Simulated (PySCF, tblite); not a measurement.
**H₆HfO₇Ti, a small molecule taken as a stand-in for a surface group (titanium hydroxide): NMR shifts, core binding energies and electronic excitations**

What NMR shifts, core binding energies and electronic excitations should one expect for `[OH][Ti]([OH])([OH])[O][Hf]([OH])([OH])[OH]`?

Computed with tblite 0.8.0 and PySCF 2.14.0; each step states its level. No surroundings beyond the atoms listed, unless a continuum is named. Atoms count from 0, parts from 1.

## (1) Starting point

15 atoms, charge 0, multiplicity 1; geometry: distance geometry start.

## (2) Relaxing the cluster with GFN2-xTB

The job: settings as JSON, then the geometry in Å.

```
{"job": {"kind": "relax", "xc": "GFN2-xTB", "basis": "xTB"}, "charge": 0, "multiplicity": 1}
O      1.185344     1.793043    -0.653399
Ti    -0.563157     1.011313    -0.810217
O     -1.934744     2.387239    -0.491547
O     -0.809440     0.285113    -2.585295
O     -0.791174    -0.419151     0.525585
Hf     0.169174    -2.220691     0.466847
O      1.562732    -2.320508     2.005687
O     -1.201612    -3.745543     0.684988
O      1.167815    -2.431206    -1.374785
H      1.967822     1.328091    -0.333525
H     -2.890658     2.251448    -0.530300
H     -1.001068    -0.665211    -2.781801
H      2.436937    -1.885864     2.005227
H     -2.157278    -3.661394     0.435562
H      1.318167    -1.713733    -2.000751
```

With the program's defaults for keys left out, this is: GFN2-xTB geometry optimisation, gas phase.

On the command line:

```sh
$ OMP_NUM_THREADS=1 python cluster_run.py task.json out
```

The driver reads the jobs from task.json and runs them one after another.

The log of the run:

```text
step      E/eV     max force
  0    -947.41390    2.059
  1    -947.69369    1.907
  2    -948.61121    2.196
  3    -948.87908    1.939
  4    -949.01543    1.078
  5    -949.07205    0.577
  6    -949.11204    0.557
  7    -949.13429    0.468
  8    -949.16493    0.470
  9    -949.18056    0.377
 10    -949.19216    0.281
 11    -949.20083    0.247
 12    -949.21089    0.307
 13    -949.22157    0.243
 14    -949.23048    0.284
 15    -949.23821    0.228
 16    -949.24808    0.419
 17    -949.26289    0.593
 18    -949.28607    0.666
 19    -949.31427    0.562
 20    -949.34038    0.402
 21    -949.35733    0.337
 22    -949.36902    0.357
 23    -949.37820    0.562
 24    -949.39943    0.895
 25    -949.42335    0.676
 26    -949.45516    0.803
 27    -949.46714    0.368
 28    -949.49401    0.413
 29    -949.51274    0.368
 30    -949.52427    0.366
 31    -949.53407    0.398
 32    -949.55313    0.436
 33    -949.57350    0.506
 34    -949.60042    0.643
 35    -949.61464    0.678
 36    -949.62508    0.562
 37    -949.63563    0.192
 38    -949.63790    0.197
 39    -949.64058    0.149
 40    -949.64630    0.217
 41    -949.65176    0.245
 42    -949.66128    0.218
 43    -949.66934    0.231
 44    -949.67489    0.176
 45    -949.67860    0.241
 46    -949.68111    0.149
 47    -949.68372    0.129
 48    -949.69019    0.128
 49    -949.69687    0.200
 50    -949.70419    0.222
 51    -949.71042    0.236
 52    -949.71572    0.220
 53    -949.72047    0.280
 54    -949.72836    0.290
 55    -949.73609    0.314
 56    -949.73708    0.559
 57    -949.74606    0.218
 58    -949.74882    0.139
 59    -949.75191    0.126
 60    -949.75644    0.226
 61    -949.76198    0.287
 62    -949.76886    0.243
 63    -949.77254    0.220
 64    -949.77319    0.351
 65    -949.77555    0.080
 66    -949.77650    0.070
 67    -949.77934    0.114
 68    -949.78326    0.191
 69    -949.78892    0.263
 70    -949.79495    0.165
 71    -949.79908    0.301
 72    -949.79976    0.327
 73    -949.80302    0.112
 74    -949.80478    0.160
 75    -949.80845    0.220
 76    -949.81225    0.143
 77    -949.81714    0.268
 78    -949.82051    0.461
 79    -949.82391    0.130
 80    -949.82589    0.133
 81    -949.82889    0.117
 82    -949.83171    0.165
 83    -949.83522    0.190
 84    -949.83871    0.351
 85    -949.84352    0.172
 86    -949.84796    0.240
 87    -949.85162    0.244
 88    -949.85404    0.189
 89    -949.85890    0.217
 90    -949.86417    0.246
 91    -949.86686    0.520
 92    -949.87208    0.206
 93    -949.87476    0.149
 94    -949.87913    0.154
 95    -949.88409    0.245
 96    -949.89109    0.368
 97    -949.89872    0.364
 98    -949.90188    0.391
 99    -949.90365    0.285
100    -949.90624    0.138
101    -949.90697    0.076
102    -949.90838    0.090
103    -949.91082    0.115
104    -949.91297    0.113
105    -949.91528    0.091
106    -949.91722    0.109
107    -949.91903    0.117
108    -949.92107    0.212
109    -949.92318    0.144
110    -949.92650    0.137
111    -949.93064    0.158
112    -949.93265    0.173
113    -949.93523    0.111
114    -949.93900    0.162
115    -949.93987    0.108
116    -949.94095    0.096
117    -949.94206    0.109
118    -949.94307    0.077
119    -949.94483    0.068
120    -949.94628    0.078
121    -949.94716    0.088
122    -949.94797    0.094
123    -949.94884    0.077
124    -949.95053    0.098
125    -949.95148    0.094
126    -949.95263    0.087
127    -949.95352    0.104
128    -949.95447    0.083
129    -949.95532    0.115
130    -949.95609    0.085
131    -949.95620    0.238
132    -949.95778    0.077
133    -949.95917    0.101
134    -949.96147    0.275
135    -949.96337    0.168
136    -949.96500    0.285
137    -949.96675    0.150
138    -949.96821    0.137
139    -949.96987    0.076
140    -949.97096    0.182
141    -949.97176    0.167
142    -949.97285    0.105
143    -949.97435    0.166
144    -949.97567    0.182
145    -949.97729    0.225
146    -949.97938    0.143
147    -949.98115    0.267
148    -949.98389    0.138
149    -949.98666    0.207
150    -949.99016    0.175
151    -949.99191    0.372
152    -949.99396    0.361
153    -949.99560    0.315
154    -949.99936    0.119
155    -950.00288    0.221
156    -950.00582    0.244
157    -950.00878    0.185
158    -950.01119    0.152
159    -950.01294    0.168
160    -950.01414    0.160
161    -950.01516    0.095
162    -950.01614    0.088
163    -950.01710    0.131
164    -950.01791    0.096
165    -950.01862    0.087
166    -950.01953    0.107
167    -950.02055    0.087
168    -950.02169    0.121
169    -950.02258    0.084
170    -950.02341    0.163
171    -950.02412    0.094
172    -950.02499    0.071
173    -950.02561    0.064
174    -950.02665    0.070
175    -950.02739    0.060
176    -950.02797    0.048
177    -950.02838    0.048
178    -950.02874    0.037
179    -950.02907    0.038
180    -950.02943    0.052
181    -950.02984    0.058
182    -950.03034    0.064
183    -950.03082    0.061
184    -950.03118    0.054
185    -950.03147    0.069
186    -950.03180    0.074
187    -950.03224    0.073
188    -950.03278    0.064
189    -950.03329    0.051
190    -950.03374    0.074
191    -950.03421    0.092
192    -950.03452    0.116
193    -950.03511    0.058
194    -950.03551    0.052
195    -950.03589    0.055
196    -950.03641    0.059
197    -950.03704    0.047
198    -950.03758    0.065
199    -950.03794    0.075
200    -950.03829    0.083
201    -950.03829    0.083
202    -950.04042    0.282
203    -950.03875    0.232
204    -950.04053    0.120
205    -950.04131    0.022
206    -950.04152    0.076
207    -950.04159    0.010
208    -950.04162    0.011
209    -950.04167    0.034
210    -950.04169    0.009
211    -950.04170    0.017
212    -950.04170    0.002
```

The steps of the relaxation:

| step | energy from step 0 (eV) | largest force (eV/Å) |
| --- | --- | --- |
| 0 | 0.0000 | 2.0596 |
| 8 | -1.7510 | 0.4703 |
| 16 | -1.8342 | 0.4189 |
| 24 | -1.9855 | 0.8953 |
| 32 | -2.1392 | 0.4360 |
| 40 | -2.2324 | 0.2164 |
| 48 | -2.2763 | 0.1283 |
| 56 | -2.3232 | 0.5596 |
| 64 | -2.3593 | 0.3517 |
| 72 | -2.3859 | 0.3270 |
| 80 | -2.4120 | 0.1329 |
| 88 | -2.4401 | 0.1893 |
| 96 | -2.4772 | 0.3683 |
| 104 | -2.4991 | 0.1130 |
| 112 | -2.5187 | 0.1731 |
| 120 | -2.5324 | 0.0784 |
| 128 | -2.5406 | 0.0835 |
| 136 | -2.5511 | 0.2849 |
| 144 | -2.5618 | 0.1819 |
| 152 | -2.5801 | 0.3615 |
| 160 | -2.6002 | 0.1604 |
| 168 | -2.6078 | 0.1215 |
| 176 | -2.6141 | 0.0479 |
| 184 | -2.6173 | 0.0542 |
| 192 | -2.6206 | 0.1165 |
| 200 | -2.6244 | 0.0827 |
| 208 | -2.6277 | 0.0108 |
| 212 | -2.6278 | 0.0022 |

Close pairs (by a distance rule), those that changed most:

| bond | before (Å) | after (Å) | change (Å) |
| --- | --- | --- | --- |
| O0–Hf5 | 4.289 | 2.523 | -1.767 |
| Ti1–Hf5 | 3.551 | 2.936 | -0.615 |
| Hf5–H14 | 2.769 | 2.390 | -0.378 |
| Hf5–H12 | 2.761 | 2.401 | -0.360 |
| Hf5–H13 | 2.737 | 2.388 | -0.348 |
| Ti1–O4 | 1.970 | 1.699 | -0.271 |
| Ti1–O2 | 1.969 | 1.719 | -0.250 |
| Hf5–O8 | 2.106 | 1.892 | -0.213 |

Bonds that formed: O0–Hf5.

## (3) Relaxing the molecule at PBE0-D3(BJ)/def2-SVP

The job: settings as JSON, then the geometry in Å.

```
{"job": {"xc": "PBE0", "basis": "def2-SVP", "d3": "d3bj", "grid": 2, "kind": "geom", "shake": 0.01}, "charge": 0, "multiplicity": 1}
O      1.097328     1.046690    -0.268581
Ti    -0.714417     1.348202    -0.536705
O     -1.188053     2.903387     0.032239
O     -1.119235     1.204544    -2.202421
O     -1.273395     0.003895     0.332942
Hf     0.285341    -1.115102     0.693111
O      1.482276    -0.729454     2.118685
O     -0.164229    -2.820257     1.367896
O      0.905708    -1.704641    -0.973471
H      1.561492     1.625923     0.361574
H     -1.781457     3.630849    -0.113910
H     -1.514327     0.446101    -2.659600
H      1.458563    -1.449730     2.739156
H     -0.189730    -3.459628     0.652141
H      1.143208    -0.956150    -1.528384
```

The log of the run:

```text
step   0  E = -1426.83688261  max force = 0.051379
step   1  E = -1426.86293817  max force = 0.017485
step   2  E = -1426.86852170  max force = 0.006612
step   3  E = -1426.87145120  max force = 0.006548
step   4  E = -1426.87475047  max force = 0.007438
step   5  E = -1426.87736046  max force = 0.006594
step   6  E = -1426.87903616  max force = 0.005474
step   7  E = -1426.87987940  max force = 0.006061
step   8  E = -1426.82000112  max force = 0.141249
step   9  E = -1426.87509404  max force = 0.025331
step  10  E = -1426.86237528  max force = 0.109656
step  11  E = -1426.87813300  max force = 0.043889
step  12  E = -1426.87913817  max force = 0.007466
step  13  E = -1426.87998509  max force = 0.007893
step  14  E = -1426.88077682  max force = 0.006387
step  15  E = -1426.88105676  max force = 0.005707
step  16  E = -1426.88186738  max force = 0.006148
step  17  E = -1426.88224318  max force = 0.005091
step  18  E = -1426.88253835  max force = 0.003673
step  19  E = -1426.88255373  max force = 0.004979
step  20  E = -1426.88263956  max force = 0.003347
step  21  E = -1426.88268400  max force = 0.003334
step  22  E = -1426.88272759  max force = 0.002691
step  23  E = -1426.88275994  max force = 0.002838
step  24  E = -1426.88280467  max force = 0.002752
step  25  E = -1426.88283271  max force = 0.002964
step  26  E = -1426.88285451  max force = 0.003170
step  27  E = -1426.88288124  max force = 0.003455
step  28  E = -1426.88291218  max force = 0.003515
step  29  E = -1426.88293921  max force = 0.003438
step  30  E = -1426.88295899  max force = 0.002770
step  31  E = -1426.88297498  max force = 0.002544
step  32  E = -1426.88298991  max force = 0.002246
step  33  E = -1426.88300477  max force = 0.001836
step  34  E = -1426.88301516  max force = 0.001701
step  35  E = -1426.88302466  max force = 0.001688
step  36  E = -1426.88303023  max force = 0.001576
step  37  E = -1426.88303529  max force = 0.001599
step  38  E = -1426.88304084  max force = 0.001712
step  39  E = -1426.88304378  max force = 0.001660
step  40  E = -1426.88304908  max force = 0.001589
step  41  E = -1426.88305446  max force = 0.001426
step  42  E = -1426.88306188  max force = 0.001449
step  43  E = -1426.88307357  max force = 0.001571
step  44  E = -1426.88308440  max force = 0.001714
step  45  E = -1426.88309297  max force = 0.001651
optimisation not converged
```

Wall time 26 min (1 thread of Arm Neoverse V1, shared host); peak memory 1.4 GiB.

The steps of the relaxation: (not every step is listed) (the energy doesn't fall at every step)

| step | energy from step 0 (eV) | largest force component (eV/Å) |
| --- | --- | --- |
| 0 | 0.0000 | 2.6420 |
| 1 | -0.7090 | 0.8991 |
| 2 | -0.8609 | 0.3400 |
| 3 | -0.9407 | 0.3367 |
| 4 | -1.0304 | 0.3825 |
| 5 | -1.1015 | 0.3391 |
| 6 | -1.1471 | 0.2815 |
| 7 | -1.1700 | 0.3117 |
| 8 | 0.4594 | 7.2633 |
| 11 | -1.1225 | 2.2569 |
| 14 | -1.1944 | 0.3284 |
| 17 | -1.2343 | 0.2618 |
| 20 | -1.2451 | 0.1721 |
| 23 | -1.2484 | 0.1459 |
| 26 | -1.2510 | 0.1630 |
| 29 | -1.2533 | 0.1768 |
| 32 | -1.2546 | 0.1155 |
| 35 | -1.2556 | 0.0868 |
| 38 | -1.2560 | 0.0880 |
| 40 | -1.2563 | 0.0817 |
| 41 | -1.2564 | 0.0733 |
| 42 | -1.2566 | 0.0745 |
| 43 | -1.2569 | 0.0808 |
| 44 | -1.2572 | 0.0881 |
| 45 | -1.2574 | 0.0849 |

Close pairs (by a distance rule), those that changed most:

| bond | before (Å) | after (Å) | change (Å) |
| --- | --- | --- | --- |
| Hf5–H13 | 2.393 | 2.839 | +0.447 |
| Hf5–H14 | 2.387 | 2.753 | +0.366 |
| Hf5–H12 | 2.382 | 2.693 | +0.311 |
| Ti1–Hf5 | 2.929 | 3.070 | +0.140 |
| O0–Hf5 | 2.502 | 2.363 | -0.139 |
| O4–Hf5 | 1.952 | 2.063 | +0.111 |
| Ti1–H11 | 2.441 | 2.519 | +0.078 |
| Hf5–O8 | 1.873 | 1.950 | +0.076 |

The end geometry stands in the next job.

The optimisation stopped before it met its thresholds, so this geometry is not quite a stationary point, and what follows inherits that.

| at the end point | value |
| --- | --- |
| point group (found at 0.08 Å tolerance) | C1 |
| rotational constants (GHz, main isotopes) | 1.666, 0.499, 0.473 |
| dipole moment (D) | 1.45 |

## (4) Nuclear shieldings: PBE0/def2-SVP+pcSseg-1

The job: settings as JSON, then the geometry in Å.

```
{"job": {"kind": "nmr", "xc": "PBE0", "basis": {"default": "pcSseg-1", "Hf": "def2-SVP"}}, "charge": 0, "multiplicity": 1}
O      1.059648     0.792680    -0.309500
Ti    -0.646611     1.435068    -0.798090
O     -1.109751     2.884203     0.129885
O     -0.816656     1.612149    -2.564660
O     -1.370733    -0.022080    -0.199608
Hf     0.137037    -1.187562     0.591091
O      1.136014    -0.424066     2.116712
O     -0.830710    -2.649144     1.412384
O      1.211262    -2.132271    -0.733719
H      1.625317     1.178619     0.372422
H     -1.378521     3.778901    -0.095224
H     -1.138161     0.996059    -3.229731
H      1.200722    -0.732796     3.023416
H     -1.075485    -3.556999     1.580100
H      1.985249    -1.998159    -1.281050
```

Method: GIAO PBE0/pcSseg-1 Hf:def2-SVP NMR shielding, scalar relativity only through core potentials, gas phase.

The log of the run:

```text
coarse grid: 67384 points
cycle   1  E = -1426.3853571286  dE = -1.183e+01  |g| = 2.127e+00  |ddm| = 8.242e+00
cycle   2  E = -1407.4424053485  dE =  1.894e+01  |g| = 1.091e+01  |ddm| = 4.755e+00
cycle   3  E = -1426.6672671394  dE = -1.922e+01  |g| = 1.793e+00  |ddm| = 3.944e+00
cycle   4  E = -1427.1598329962  dE = -4.926e-01  |g| = 6.610e-01  |ddm| = 1.365e+00
cycle   5  E = -1427.2333244608  dE = -7.349e-02  |g| = 2.123e-01  |ddm| = 3.760e-01
cycle   6  E = -1427.2410238288  dE = -7.699e-03  |g| = 7.347e-02  |ddm| = 1.471e-01
cycle   7  E = -1427.2419742246  dE = -9.504e-04  |g| = 2.256e-02  |ddm| = 4.252e-02
cycle   8  E = -1427.2420686881  dE = -9.446e-05  |g| = 5.621e-03  |ddm| = 1.613e-02
cycle   9  E = -1427.2420734994  dE = -4.811e-06  |g| = 1.927e-03  |ddm| = 3.891e-03
final grid: 139320 points
cycle  10  E = -1427.2421390251  dE =  1.570e-06  |g| = 3.677e-03  |ddm| = 3.693e-03
cycle  11  E = -1427.2421285399  dE =  1.049e-05  |g| = 8.456e-03  |ddm| = 6.183e-03
cycle  12  E = -1427.2421412607  dE = -1.272e-05  |g| = 1.193e-03  |ddm| = 4.324e-03
cycle  13  E = -1427.2421415362  dE = -2.755e-07  |g| = 3.214e-04  |ddm| = 7.969e-04
cycle  14  E = -1427.2421415552  dE = -1.898e-08  |g| = 3.062e-05  |ddm| = 1.816e-04
cycle  15  E = -1427.2421415554  dE = -1.737e-10  |g| = 1.054e-05  |ddm| = 2.592e-05
converged SCF energy = -1427.2421415554

GIAO shielding tensors (ppm)
atom      isotropic    diamagn.    paramagn.     s11        s22        s33       span
  0 O      113.982     397.464    -283.482    -35.133    132.066    245.012    280.145
  1 Ti    -207.150    1607.415   -1814.566   -425.934   -129.902    -65.614    360.319
  2 O       11.634     395.005    -383.371   -327.206     60.390    301.717    628.923
  3 O        8.113     396.608    -388.495   -358.544     57.395    325.488    684.031
  4 O     -394.143     404.082    -798.226   -710.361   -530.934     58.864    769.225
  5 Hf         nan         nan         nan        nan        nan        nan        nan
  6 O      143.104     391.528    -248.423    -32.402    158.486    303.228    335.630
  7 O      161.092     391.284    -230.192     31.350    110.933    340.993    309.643
  8 O      142.422     393.284    -250.862     -6.640    118.114    315.792    322.432
  9 H       25.817      31.476      -5.659     22.024     25.769     29.658      7.634
 10 H       24.414      30.214      -5.800     17.595     24.859     30.789     13.194
 11 H       23.688      32.294      -8.607     15.991     24.669     30.403     14.413
 12 H       26.947      30.268      -3.321     21.916     22.899     36.026     14.109
 13 H       28.414      30.709      -2.295     21.377     22.465     41.399     20.022
 14 H       27.383      31.640      -4.257     21.616     22.803     37.729     16.113
```

Run time: 54 s. Hardware: 1 thread of Arm Neoverse V1, shared host; peak memory 1.4 GiB.

Shifts follow as δ = σ(reference) − σ, with reference shieldings (ppm) from runs at the same level and on the same kind of geometry: 1H TMS 31.27, 17O H2O 334.6. The references are single molecules in the gas phase, so shifts against H2O, NH3, PH3, H3PO4 or CFCl3 are not on the usual liquid scales and can be off by tens of ppm.

| atoms | environment | σ (ppm) | δ (ppm) |
| --- | --- | --- | --- |
| H11 | hydrogen on an oxygen bonded to Ti | 23.69 | 7.58 |
| H10 | hydrogen on an oxygen bonded to Ti | 24.41 | 6.85 |
| H9 | hydrogen on an oxygen bonded to Hf, Ti | 25.82 | 5.45 |
| H12 | hydrogen on an oxygen bonded to Hf | 26.95 | 4.32 |
| H14 | hydrogen on an oxygen bonded to Hf | 27.38 | 3.88 |
| H13 | hydrogen on an oxygen bonded to Hf | 28.41 | 2.85 |
| O4 | oxygen bonded to Hf, Ti | -394.1 | 728.7 |
| O3 | oxygen bonded to Ti, H | 8.1 | 326.4 |
| O2 | oxygen bonded to Ti, H | 11.6 | 322.9 |
| O0 | oxygen bonded to Hf, Ti, H | 114.0 | 220.6 |
| O8 | oxygen bonded to Hf, H | 142.4 | 192.1 |
| O6 | oxygen bonded to Hf, H | 143.1 | 191.5 |
| O7 | oxygen bonded to Hf, H | 161.1 | 173.5 |
| Ti1 |  | -207 | – |

Atoms past Kr carry core potentials, so their printed shieldings have no meaning and are left out of the table.

Charges from the same density, by scheme (e):

| atoms | Mulliken | ESP fit |
| --- | --- | --- |
| O0 | -0.73 | -0.85 |
| Ti1 | 1.54 | 1.38 |
| O2 | -0.64 | -0.80 |
| O3 | -0.64 | -0.78 |
| O4 | -0.76 | -0.70 |
| Hf5 | 1.47 | 1.74 |
| O6 | -0.63 | -0.93 |
| O7 | -0.59 | -0.91 |
| O8 | -0.60 | -0.91 |

Mayer bond orders: O0–Ti1 0.67, Ti1–O2 0.96, Ti1–O3 0.96, Ti1–O4 1.21, O4–Hf5 0.66, Hf5–O6 1.02, Hf5–O7 1.05, Hf5–O8 1.06, O0–Hf5 0.23.

With diffuse functions Mulliken charges and Mayer bond orders lose their meaning; the other schemes are steadier.

(Part 1 of 2 ends here.)
